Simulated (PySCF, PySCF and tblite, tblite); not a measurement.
# 1,3,6-trioxocane (C5H10O3): a path driven as ring inversion, and NMR exchange, part 2 of 3

PySCF and tblite. Atoms count from 0. The steps go on from the part before.

### 13 Shieldings, start: revPBE/pcSseg-1

Job settings and geometry (Å):

```
{"job": {"kind": "nmr", "xc": "revPBE", "basis": "pcSseg-1", "pop": false}, "charge": 0, "multiplicity": 1}
C      0.593880    -1.618119     0.157883
C      1.605870    -0.474742     0.343459
O      1.549231     0.523366    -0.656052
C      0.731828     1.625460    -0.421144
O     -0.615587     1.473953    -0.736742
C     -1.450249     0.866935     0.229364
C     -1.596654    -0.656583     0.076382
O     -0.649993    -1.419241     0.785602
H      0.463858    -1.799268    -0.917372
H      1.001617    -2.518032     0.626681
H      2.613785    -0.892371     0.265599
H      1.479261    -0.033125     1.341130
H      0.840452     1.962078     0.629915
H      1.097775     2.400635    -1.103271
H     -1.102532     1.100429     1.244747
H     -2.432789     1.322949     0.077455
H     -2.562449    -0.952931     0.494967
H     -1.576063    -0.905077    -0.993115
```

The log of the run:

```text
coarse grid: 14888 points
cycle   1  E = -421.7336984554  dE =  1.004e+00  |g| = 9.479e-01  |ddm| = 3.677e+00
cycle   2  E = -421.2810666564  dE =  4.526e-01  |g| = 1.808e+00  |ddm| = 2.888e+00
cycle   3  E = -421.8927250908  dE = -6.117e-01  |g| = 1.710e-01  |ddm| = 2.207e+00
cycle   4  E = -421.8976036531  dE = -4.879e-03  |g| = 7.420e-02  |ddm| = 1.661e-01
cycle   5  E = -421.8986817984  dE = -1.078e-03  |g| = 2.660e-02  |ddm| = 7.358e-02
cycle   6  E = -421.8987980163  dE = -1.162e-04  |g| = 8.739e-03  |ddm| = 2.708e-02
cycle   7  E = -421.8988129102  dE = -1.489e-05  |g| = 1.838e-03  |ddm| = 9.304e-03
cycle   8  E = -421.8988136283  dE = -7.181e-07  |g| = 2.583e-04  |ddm| = 1.926e-03
final grid: 143384 points
cycle   9  E = -422.0035009838  dE = -2.076e-06  |g| = 3.064e-02  |ddm| = 4.689e-02
cycle  10  E = -422.0030365174  dE =  4.645e-04  |g| = 5.978e-02  |ddm| = 5.421e-02
cycle  11  E = -422.0036631110  dE = -6.266e-04  |g| = 3.187e-03  |ddm| = 3.870e-02
cycle  12  E = -422.0036654245  dE = -2.314e-06  |g| = 6.036e-04  |ddm| = 3.666e-03
cycle  13  E = -422.0036654802  dE = -5.576e-08  |g| = 2.978e-04  |ddm| = 7.250e-04
cycle  14  E = -422.0036654962  dE = -1.598e-08  |g| = 6.598e-05  |ddm| = 3.106e-04
cycle  15  E = -422.0036654970  dE = -8.107e-10  |g| = 9.510e-06  |ddm| = 6.284e-05
converged SCF energy = -422.0036654970

GIAO shielding tensors (ppm)
atom      isotropic    diamagn.    paramagn.     s11        s22        s33       span
  0 C      100.218     245.929    -145.711     72.076     90.741    137.838     65.762
  1 C      100.946     247.046    -146.100     70.428     95.924    136.486     66.058
  2 O      221.573     397.002    -175.429    152.909    223.986    287.823    134.914
  3 C       73.857     242.463    -168.606     43.786     80.274     97.510     53.724
  4 O      221.611     397.002    -175.391    152.902    224.121    287.809    134.906
  5 C      100.949     247.043    -146.094     70.444     95.907    136.496     66.052
  6 C      100.224     245.935    -145.712     72.082     90.725    137.864     65.781
  7 O      256.879     395.638    -138.759    207.164    258.785    304.688     97.524
  8 H       27.940      30.521      -2.581     23.901     28.103     31.815      7.914
  9 H       27.544      29.230      -1.686     22.784     27.558     32.289      9.505
 10 H       27.559      29.333      -1.773     23.077     27.645     31.956      8.879
 11 H       28.194      31.153      -2.959     24.816     27.983     31.783      6.968
 12 H       27.056      30.253      -3.197     21.940     27.934     31.295      9.355
 13 H       25.958      27.936      -1.977     20.657     26.743     30.475      9.817
 14 H       28.193      31.157      -2.963     24.813     27.983     31.784      6.970
 15 H       27.560      29.339      -1.779     23.078     27.646     31.955      8.877
 16 H       27.545      29.235      -1.691     22.785     27.558     32.291      9.506
 17 H       27.938      30.520      -2.582     23.898     28.100     31.816      7.917
```

Wall time 61 s (1 thread of Arm Neoverse N1, shared host); peak memory 0.66 GiB.

In short: HOMO -5.59 eV, LUMO 0.84 eV; dipole 0.95 D.

### 14 Shieldings, saddle of leg 5: revPBE/pcSseg-1

Job settings and geometry (Å):

```
{"job": {"kind": "nmr", "xc": "revPBE", "basis": "pcSseg-1", "pop": false}, "charge": 0, "multiplicity": 1}
C      0.338502    -1.712146    -0.331537
C      1.440769    -0.686376     0.079139
O      1.113046     0.395158     0.920391
C      0.809280     1.615349     0.312529
O     -0.547926     1.910239     0.221848
C     -1.321624     0.919557    -0.422426
C     -1.541285    -0.318096     0.472838
O     -1.037924    -1.523788    -0.045458
H      0.416066    -1.851435    -1.419978
H      0.585420    -2.672014     0.137058
H      1.903806    -0.292875    -0.837383
H      2.208862    -1.239327     0.629116
H      1.226420     2.405070     0.947628
H      1.278497     1.657396    -0.691906
H     -2.271427     1.408244    -0.643466
H     -0.853180     0.614584    -1.369123
H     -1.137403    -0.104879     1.470340
H     -2.609898    -0.524662     0.570388
```

The log of the run:

```text
coarse grid: 14888 points
cycle   1  E = -421.7081175591  dE =  1.008e+00  |g| = 9.500e-01  |ddm| = 3.678e+00
cycle   2  E = -421.2584314426  dE =  4.497e-01  |g| = 1.809e+00  |ddm| = 2.786e+00
cycle   3  E = -421.8664956284  dE = -6.081e-01  |g| = 1.698e-01  |ddm| = 2.112e+00
cycle   4  E = -421.8715725810  dE = -5.077e-03  |g| = 6.879e-02  |ddm| = 1.604e-01
cycle   5  E = -421.8725752372  dE = -1.003e-03  |g| = 2.434e-02  |ddm| = 6.947e-02
cycle   6  E = -421.8726807312  dE = -1.055e-04  |g| = 7.764e-03  |ddm| = 2.195e-02
cycle   7  E = -421.8726916252  dE = -1.089e-05  |g| = 1.833e-03  |ddm| = 7.898e-03
cycle   8  E = -421.8726922789  dE = -6.536e-07  |g| = 3.932e-04  |ddm| = 1.972e-03
final grid: 143384 points
cycle   9  E = -421.9780358936  dE = -1.287e-05  |g| = 2.768e-02  |ddm| = 4.566e-02
cycle  10  E = -421.9776576209  dE =  3.783e-04  |g| = 5.376e-02  |ddm| = 4.775e-02
cycle  11  E = -421.9781699925  dE = -5.124e-04  |g| = 3.011e-03  |ddm| = 3.396e-02
cycle  12  E = -421.9781720696  dE = -2.077e-06  |g| = 6.310e-04  |ddm| = 3.554e-03
cycle  13  E = -421.9781721403  dE = -7.071e-08  |g| = 2.365e-04  |ddm| = 6.528e-04
cycle  14  E = -421.9781721498  dE = -9.482e-09  |g| = 7.334e-05  |ddm| = 2.494e-04
cycle  15  E = -421.9781721508  dE = -9.802e-10  |g| = 1.204e-05  |ddm| = 6.978e-05
converged SCF energy = -421.9781721508

GIAO shielding tensors (ppm)
atom      isotropic    diamagn.    paramagn.     s11        s22        s33       span
  0 C      116.549     242.727    -126.178     89.597    104.220    155.830     66.233
  1 C      105.920     244.659    -138.739     73.636     88.689    155.435     81.799
  2 O      250.585     397.522    -146.937    178.629    258.148    314.978    136.349
  3 C       71.576     242.887    -171.311     39.983     73.889    100.855     60.872
  4 O      220.636     395.165    -174.530    161.571    216.775    283.561    121.990
  5 C      108.576     249.027    -140.452     77.635    101.934    146.159     68.524
  6 C      106.763     246.292    -139.528     77.798    104.300    138.192     60.394
  7 O      299.586     392.644     -93.058    230.116    292.703    375.939    145.823
  8 H       27.488      29.678      -2.190     23.428     26.846     32.191      8.763
  9 H       27.458      28.674      -1.216     22.561     27.324     32.488      9.927
 10 H       27.890      30.760      -2.870     23.327     28.480     31.862      8.534
 11 H       27.024      28.932      -1.908     22.139     27.162     31.770      9.631
 12 H       25.743      27.901      -2.157     20.958     26.260     30.012      9.054
 13 H       26.870      30.229      -3.359     21.747     27.705     31.158      9.411
 14 H       27.392      29.619      -2.227     23.125     27.293     31.758      8.633
 15 H       28.278      31.998      -3.720     25.083     28.371     31.379      6.296
 16 H       26.686      31.050      -4.364     24.176     26.463     29.419      5.243
 17 H       27.381      29.351      -1.970     22.759     27.752     31.633      8.873
```

Wall time 61 s (1 thread of Arm Neoverse N1, shared host); peak memory 0.71 GiB.

This run: HOMO -5.33 eV, LUMO 0.35 eV; dipole 1.73 D.

### 15 Single-point energy, saddle of leg 1: revPBE/pcSseg-1

Job settings and geometry (Å):

```
{"job": {"kind": "sp", "xc": "revPBE", "basis": "pcSseg-1", "pop": false}, "charge": 0, "multiplicity": 1}
C      0.559277    -1.362060    -0.199083
C      1.860958    -0.598096     0.072075
O      1.834554     0.766820    -0.296788
C      0.707236     1.497412     0.082258
O     -0.326410     1.365390    -0.857755
C     -1.529853     0.682801    -0.564252
C     -1.552029    -0.397445     0.542018
O     -0.357316    -1.074301     0.843418
H      0.163430    -1.109468    -1.184169
H      0.769128    -2.437735    -0.164126
H      2.683614    -1.029444    -0.500942
H      2.075755    -0.688084     1.147314
H      0.381261     1.247748     1.101283
H      1.030995     2.545521     0.041958
H     -2.298342     1.423333    -0.295243
H     -1.823375     0.237051    -1.521204
H     -1.846082     0.051475     1.496474
H     -2.332800    -1.120918     0.256766
```

The log of the run:

```text
coarse grid: 14888 points
cycle   1  E = -421.7111351253  dE =  1.003e+00  |g| = 9.580e-01  |ddm| = 3.676e+00
cycle   2  E = -421.2551857447  dE =  4.559e-01  |g| = 1.826e+00  |ddm| = 2.821e+00
cycle   3  E = -421.8720095949  dE = -6.168e-01  |g| = 1.727e-01  |ddm| = 2.130e+00
cycle   4  E = -421.8772767827  dE = -5.267e-03  |g| = 6.856e-02  |ddm| = 1.603e-01
cycle   5  E = -421.8782416012  dE = -9.648e-04  |g| = 2.462e-02  |ddm| = 6.886e-02
cycle   6  E = -421.8783425342  dE = -1.009e-04  |g| = 8.429e-03  |ddm| = 2.316e-02
cycle   7  E = -421.8783559202  dE = -1.339e-05  |g| = 1.697e-03  |ddm| = 8.575e-03
cycle   8  E = -421.8783565038  dE = -5.836e-07  |g| = 3.115e-04  |ddm| = 1.841e-03
final grid: 143384 points
cycle   9  E = -421.9855598083  dE = -4.906e-05  |g| = 2.744e-02  |ddm| = 5.026e-02
cycle  10  E = -421.9851887947  dE =  3.710e-04  |g| = 5.321e-02  |ddm| = 4.795e-02
cycle  11  E = -421.9856930448  dE = -5.043e-04  |g| = 3.203e-03  |ddm| = 3.403e-02
cycle  12  E = -421.9856953506  dE = -2.306e-06  |g| = 7.290e-04  |ddm| = 3.923e-03
cycle  13  E = -421.9856954547  dE = -1.042e-07  |g| = 2.331e-04  |ddm| = 8.052e-04
cycle  14  E = -421.9856954630  dE = -8.216e-09  |g| = 1.006e-04  |ddm| = 2.721e-04
cycle  15  E = -421.9856954648  dE = -1.831e-09  |g| = 1.138e-05  |ddm| = 9.010e-05
cycle  16  E = -421.9856954648  dE = -2.126e-11  |g| = 5.441e-06  |ddm| = 1.319e-05
converged SCF energy = -421.9856954648
```

Wall time 46 s (1 thread of Arm Neoverse N1, shared host); peak memory 0.5 GiB.

This run: HOMO -5.62 eV, LUMO 0.47 eV; dipole 1.73 D.

Single-point energy, minimum 1: revPBE/pcSseg-1:

Job settings and geometry (Å):

```
{"job": {"kind": "sp", "xc": "revPBE", "basis": "pcSseg-1", "pop": false}, "charge": 0, "multiplicity": 1}
C      0.470620    -1.489976     0.048785
C      1.673406    -0.544817    -0.124777
O      1.361638     0.756652    -0.575797
C      0.705076     1.581409     0.342497
O     -0.639449     1.839627     0.024832
C     -1.378851     0.738800    -0.456208
C     -1.596113    -0.388576     0.562198
O     -0.428566    -1.025749     1.033570
H     -0.038859    -1.648993    -0.907637
H      0.855119    -2.452783     0.403680
H      2.346375    -0.955166    -0.881020
H      2.202774    -0.482856     0.835819
H      0.788435     1.165406     1.360331
H      1.182223     2.569916     0.312599
H     -2.352703     1.152681    -0.725641
H     -0.901291     0.346584    -1.363989
H     -2.070571     0.010954     1.461340
H     -2.266586    -1.130300     0.099042
```

The log of the run:

```text
coarse grid: 14888 points
cycle   1  E = -421.7292379025  dE =  1.001e+00  |g| = 9.445e-01  |ddm| = 3.685e+00
cycle   2  E = -421.2714077997  dE =  4.578e-01  |g| = 1.816e+00  |ddm| = 2.919e+00
cycle   3  E = -421.8858295764  dE = -6.144e-01  |g| = 1.791e-01  |ddm| = 2.259e+00
cycle   4  E = -421.8912582854  dE = -5.429e-03  |g| = 7.652e-02  |ddm| = 1.726e-01
cycle   5  E = -421.8923783603  dE = -1.120e-03  |g| = 2.732e-02  |ddm| = 7.388e-02
cycle   6  E = -421.8924944443  dE = -1.161e-04  |g| = 9.611e-03  |ddm| = 2.642e-02
cycle   7  E = -421.8925128089  dE = -1.836e-05  |g| = 1.706e-03  |ddm| = 9.587e-03
cycle   8  E = -421.8925133655  dE = -5.565e-07  |g| = 5.176e-04  |ddm| = 1.746e-03
final grid: 143384 points
cycle   9  E = -421.9984808545  dE = -2.081e-05  |g| = 2.916e-02  |ddm| = 5.354e-02
cycle  10  E = -421.9980546013  dE =  4.263e-04  |g| = 5.708e-02  |ddm| = 5.120e-02
cycle  11  E = -421.9986297402  dE = -5.751e-04  |g| = 3.238e-03  |ddm| = 3.672e-02
cycle  12  E = -421.9986321204  dE = -2.380e-06  |g| = 7.570e-04  |ddm| = 4.057e-03
cycle  13  E = -421.9986322225  dE = -1.020e-07  |g| = 2.777e-04  |ddm| = 8.324e-04
cycle  14  E = -421.9986322350  dE = -1.249e-08  |g| = 9.153e-05  |ddm| = 2.917e-04
cycle  15  E = -421.9986322365  dE = -1.552e-09  |g| = 1.332e-05  |ddm| = 8.791e-05
cycle  16  E = -421.9986322365  dE = -2.467e-11  |g| = 9.211e-06  |ddm| = 1.781e-05
converged SCF energy = -421.9986322365
```

Wall time 47 s (1 thread of Arm Neoverse N1, shared host); peak memory 0.48 GiB.

This run: HOMO -5.21 eV, LUMO 0.82 eV; dipole 1.63 D.

### 16 Single-point energy, minimum 2: revPBE/pcSseg-1

Job settings and geometry (Å):

```
{"job": {"kind": "sp", "xc": "revPBE", "basis": "pcSseg-1", "pop": false}, "charge": 0, "multiplicity": 1}
C      0.423863    -1.577942    -0.012991
C      1.589382    -0.577106     0.093042
O      1.377218     0.629751    -0.620895
C      0.851754     1.686422     0.117513
O     -0.381779     1.433199     0.716253
C     -1.330503     0.815655    -0.136467
C     -1.711429    -0.569111     0.415599
O     -0.627855    -1.327403     0.891909
H      0.060196    -1.610837    -1.047346
H      0.811524    -2.566115     0.256432
H      2.476804    -1.030586    -0.357690
H      1.780787    -0.365713     1.150523
H      1.512890     1.970875     0.950575
H      0.783780     2.515876    -0.605900
H     -2.228136     1.443016    -0.179450
H     -0.913376     0.723733    -1.144870
H     -2.354301    -0.451326     1.290005
H     -2.258405    -1.119541    -0.367238
```

The log of the run:

```text
coarse grid: 14888 points
cycle   1  E = -421.7317369026  dE =  1.006e+00  |g| = 9.432e-01  |ddm| = 3.692e+00
cycle   2  E = -421.2796160492  dE =  4.521e-01  |g| = 1.806e+00  |ddm| = 2.927e+00
cycle   3  E = -421.8884754472  dE = -6.089e-01  |g| = 1.823e-01  |ddm| = 2.272e+00
cycle   4  E = -421.8936516085  dE = -5.176e-03  |g| = 9.048e-02  |ddm| = 1.972e-01
cycle   5  E = -421.8950812695  dE = -1.430e-03  |g| = 2.728e-02  |ddm| = 8.380e-02
cycle   6  E = -421.8951984299  dE = -1.172e-04  |g| = 8.445e-03  |ddm| = 2.623e-02
cycle   7  E = -421.8952134982  dE = -1.507e-05  |g| = 1.953e-03  |ddm| = 8.512e-03
cycle   8  E = -421.8952141214  dE = -6.232e-07  |g| = 8.316e-04  |ddm| = 1.938e-03
final grid: 143384 points
cycle   9  E = -422.0010209117  dE = -1.987e-05  |g| = 2.987e-02  |ddm| = 5.115e-02
cycle  10  E = -422.0005916321  dE =  4.293e-04  |g| = 5.762e-02  |ddm| = 5.220e-02
cycle  11  E = -422.0011761757  dE = -5.845e-04  |g| = 3.488e-03  |ddm| = 3.720e-02
cycle  12  E = -422.0011789122  dE = -2.737e-06  |g| = 7.258e-04  |ddm| = 4.242e-03
cycle  13  E = -422.0011789934  dE = -8.119e-08  |g| = 3.203e-04  |ddm| = 7.997e-04
cycle  14  E = -422.0011790111  dE = -1.766e-08  |g| = 7.994e-05  |ddm| = 3.012e-04
cycle  15  E = -422.0011790122  dE = -1.154e-09  |g| = 2.249e-05  |ddm| = 8.296e-05
cycle  16  E = -422.0011790123  dE = -7.640e-11  |g| = 1.104e-05  |ddm| = 2.511e-05
converged SCF energy = -422.0011790123
```

Wall time 46 s (1 thread of Arm Neoverse N1, shared host); peak memory 0.49 GiB.

This run: HOMO -5.53 eV, LUMO 0.94 eV; dipole 1.09 D.

**Single-point energy, saddle of leg 3: revPBE/pcSseg-1**

Job settings and geometry (Å):

```
{"job": {"kind": "sp", "xc": "revPBE", "basis": "pcSseg-1", "pop": false}, "charge": 0, "multiplicity": 1}
C      0.480189    -1.499451    -0.489131
C      1.393469    -0.637715     0.408571
O      1.784017     0.558912    -0.230984
C      0.905896     1.670826    -0.155863
O     -0.288392     1.480395     0.506570
C     -1.317983     0.766383    -0.168151
C     -1.569375    -0.603637     0.473048
O     -0.846423    -1.699875    -0.048842
H      0.490671    -1.055041    -1.496123
H      0.877769    -2.513533    -0.569801
H      2.332312    -1.163300     0.592605
H      0.912174    -0.432785     1.369796
H      1.424295     2.462869     0.404357
H      0.744969     2.012869    -1.194245
H     -2.225147     1.368766    -0.051379
H     -1.097085     0.669804    -1.235315
H     -1.384585    -0.501066     1.552674
H     -2.616770    -0.884421     0.332213
```

The log of the run:

```text
coarse grid: 14888 points
cycle   1  E = -421.7127316242  dE =  9.994e-01  |g| = 9.551e-01  |ddm| = 3.687e+00
cycle   2  E = -421.3068001627  dE =  4.059e-01  |g| = 1.756e+00  |ddm| = 2.695e+00
cycle   3  E = -421.8723694009  dE = -5.656e-01  |g| = 1.666e-01  |ddm| = 2.000e+00
cycle   4  E = -421.8770027831  dE = -4.633e-03  |g| = 7.140e-02  |ddm| = 1.525e-01
cycle   5  E = -421.8780024173  dE = -9.996e-04  |g| = 2.425e-02  |ddm| = 6.854e-02
cycle   6  E = -421.8780972989  dE = -9.488e-05  |g| = 7.944e-03  |ddm| = 2.396e-02
cycle   7  E = -421.8781096315  dE = -1.233e-05  |g| = 1.670e-03  |ddm| = 8.276e-03
cycle   8  E = -421.8781102244  dE = -5.929e-07  |g| = 2.816e-04  |ddm| = 1.757e-03
final grid: 143384 points
cycle   9  E = -421.9854192112  dE = -4.584e-05  |g| = 2.905e-02  |ddm| = 5.849e-02
cycle  10  E = -421.9850135008  dE =  4.057e-04  |g| = 5.599e-02  |ddm| = 4.936e-02
cycle  11  E = -421.9855681476  dE = -5.546e-04  |g| = 3.062e-03  |ddm| = 3.489e-02
cycle  12  E = -421.9855701602  dE = -2.013e-06  |g| = 8.216e-04  |ddm| = 3.681e-03
cycle  13  E = -421.9855702772  dE = -1.170e-07  |g| = 2.750e-04  |ddm| = 8.225e-04
cycle  14  E = -421.9855702895  dE = -1.224e-08  |g| = 9.718e-05  |ddm| = 2.911e-04
cycle  15  E = -421.9855702913  dE = -1.836e-09  |g| = 1.237e-05  |ddm| = 9.723e-05
cycle  16  E = -421.9855702913  dE = -3.092e-11  |g| = 4.896e-06  |ddm| = 1.565e-05
converged SCF energy = -421.9855702913
```

Run time: 46 s. Hardware: 1 thread of Arm Neoverse N1, shared host; peak memory 0.48 GiB.

This run: HOMO -5.37 eV, LUMO 0.67 eV; dipole 0.96 D.

(Continued in part 3 of 3.)
